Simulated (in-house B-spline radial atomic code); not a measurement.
# Po¹¹⁺: excited configurations in jj coupling

Wanted: excitation energies of Po¹¹⁺ as differences of total energies (ΔSCF).

The numbers are computed with in-house B-spline radial atomic code version 1 (Dirac-Hartree-Fock, average of configuration, Fermi nucleus, basis-set limit), except any that are marked as measured or tabulated.

## (1) Starting point

| Property | Result |
| --- | --- |
| element | polonium (Z = 84) |
| charge | +11 |
| electrons | 73 |
| configuration | 1s2 2s2 2p6 3s2 3p6 3d10 4s2 4p6 4d10 4f14 5s2 5p6 5d-4 5d+1 |
| Hamiltonian | Dirac-Coulomb |
| nucleus | Fermi, rms radius 5.563 fm |

In configurations, a minus sign after the shell means j = l − 1/2 and a plus sign j = l + 1/2; the count of electrons follows.

Settings, as recorded:

```ini
Z = 84
electrons = 73.0
configuration = 1s2 2s2 2p6 3s2 3p6 3d10 4s2 4p6 4d10 4f14 5s2 5p6 5d-4 5d+1
hamiltonian = dirac
method = hf
spin_polarised = False
nucleus = fermi
rms_radius = 5.5628
mass_number = 209
atomic_mass = 208.982430361
speed_of_light = 137.035999084
```

From the earlier run of the reference: total energy -22196.222182 hartree. Levels, eight at most:

| orbital | occupation | energy (eV) | <r> (bohr) |
| --- | --- | --- | --- |
| 4d5/2 | 6 | -678.93 | 0.4172 |
| 4f5/2 | 6 | -389.21 | 0.4218 |
| 4f7/2 | 8 | -382.38 | 0.4265 |
| 5s1/2 | 2 | -372.58 | 0.7983 |
| 5p1/2 | 2 | -323.43 | 0.8385 |
| 5p3/2 | 4 | -286.98 | 0.9038 |
| 5d3/2 | 4 | -213.81 | 1.018 |
| 5d5/2 | 1 | -208.36 | 1.042 |

## (2) 1s2 2s2 2p6 3s2 3p6 3d10 4s2 4p6 4d10 4f14 5s2 5p6 5d-4 6f+1

Settings, as recorded:

```ini
Z = 84
electrons = 73.0
configuration = 1s2 2s2 2p6 3s2 3p6 3d10 4s2 4p6 4d10 4f14 5s2 5p6 5d-4 6f+1
hamiltonian = dirac
method = hf
spin_polarised = False
nucleus = fermi
rms_radius = 5.5628
mass_number = 209
atomic_mass = 208.982430361
speed_of_light = 137.035999084
```

## (3) Configuration 1s2 2s2 2p6 3s2 3p6 3d10 4s2 4p6 4d10 4f-5 4f+8 5s2 5p6 5d-2 5d+3 9s1

Settings: those of step 2 with these lines changed.

```diff
@@ -2,3 +2,3 @@
 electrons = 73.0
-configuration = 1s2 2s2 2p6 3s2 3p6 3d10 4s2 4p6 4d10 4f14 5s2 5p6 5d-4 6f+1
+configuration = 1s2 2s2 2p6 3s2 3p6 3d10 4s2 4p6 4d10 4f-5 4f+8 5s2 5p6 5d-2 5d+3 9s1
 hamiltonian = dirac
```

## (4) 1s2 2s2 2p6 3s2 3p6 3d10 4s2 4p6 4d10 4f14 5s2 5p-1 5p+4 5d-4 5d+1 9f-1

Settings, as recorded:

```ini
Z = 84
electrons = 73.0
configuration = 1s2 2s2 2p6 3s2 3p6 3d10 4s2 4p6 4d10 4f14 5s2 5p-1 5p+4 5d-4 5d+1 9f-1
hamiltonian = dirac
method = hf
spin_polarised = False
nucleus = fermi
rms_radius = 5.5628
mass_number = 209
atomic_mass = 208.982430361
speed_of_light = 137.035999084
```

## (5) Configuration 1s2 2s2 2p6 3s2 3p6 3d10 4s2 4p6 4d-4 4d+5 4f14 5s2 5p6 5d-1 5d+4 7d-1

Settings, as recorded:

```ini
Z = 84
electrons = 73.0
configuration = 1s2 2s2 2p6 3s2 3p6 3d10 4s2 4p6 4d-4 4d+5 4f14 5s2 5p6 5d-1 5d+4 7d-1
hamiltonian = dirac
method = hf
spin_polarised = False
nucleus = fermi
rms_radius = 5.5628
mass_number = 209
atomic_mass = 208.982430361
speed_of_light = 137.035999084
```

Before running: How far above the reference does each configuration lie (order and size, in eV)?

The runs gave:

| net move | configuration | energy above the reference (eV) | with Breit, QED, recoil (eV) | largest <r> (bohr) |
| --- | --- | --- | --- | --- |
| 5d5/2 → 6f7/2 | 1s2 2s2 2p6 3s2 3p6 3d10 4s2 4p6 4d10 4f14 5s2 5p6 5d-4 6f+1 | 127.36 | 127.33 | 2.58 |
| 5p1/2 → 9f5/2 | 1s2 2s2 2p6 3s2 3p6 3d10 4s2 4p6 4d10 4f14 5s2 5p-1 5p+4 5d-4 5d+1 9f-1 | 291.07 | 290.47 | 7.40 |
| 4f5/2, 2×5d3/2 → 2×5d5/2, 9s | 1s2 2s2 2p6 3s2 3p6 3d10 4s2 4p6 4d10 4f-5 4f+8 5s2 5p6 5d-2 5d+3 9s1 | 345.18 | 345.25 | 5.35 |
| 4d5/2, 3×5d3/2 → 3×5d5/2, 7d3/2 | 1s2 2s2 2p6 3s2 3p6 3d10 4s2 4p6 4d-4 4d+5 4f14 5s2 5p6 5d-1 5d+4 7d-1 | 614.92 | 614.36 | 3.21 |

What this shows: At the bottom stands 5d5/2 → 6f7/2 (127.36 eV), at the top 4d5/2, 3×5d3/2 → 3×5d5/2, 7d3/2 (614.92 eV). 3 of them lie more than 2 % above the ionisation threshold that Koopmans' theorem gives (208.36 eV), where such states can decay by emitting an electron. Two partly filled shells share a symmetry and can mix in the average, which may lower the energy, for: 4d5/2, 3×5d3/2 → 3×5d5/2, 7d3/2. These are averages over configurations, without correlation, not spectroscopic levels.

Timing: 5 timed runs behind this took 0.87 to 1.1 s of wall time each (median 0.98 s), on one thread (processor not recorded).
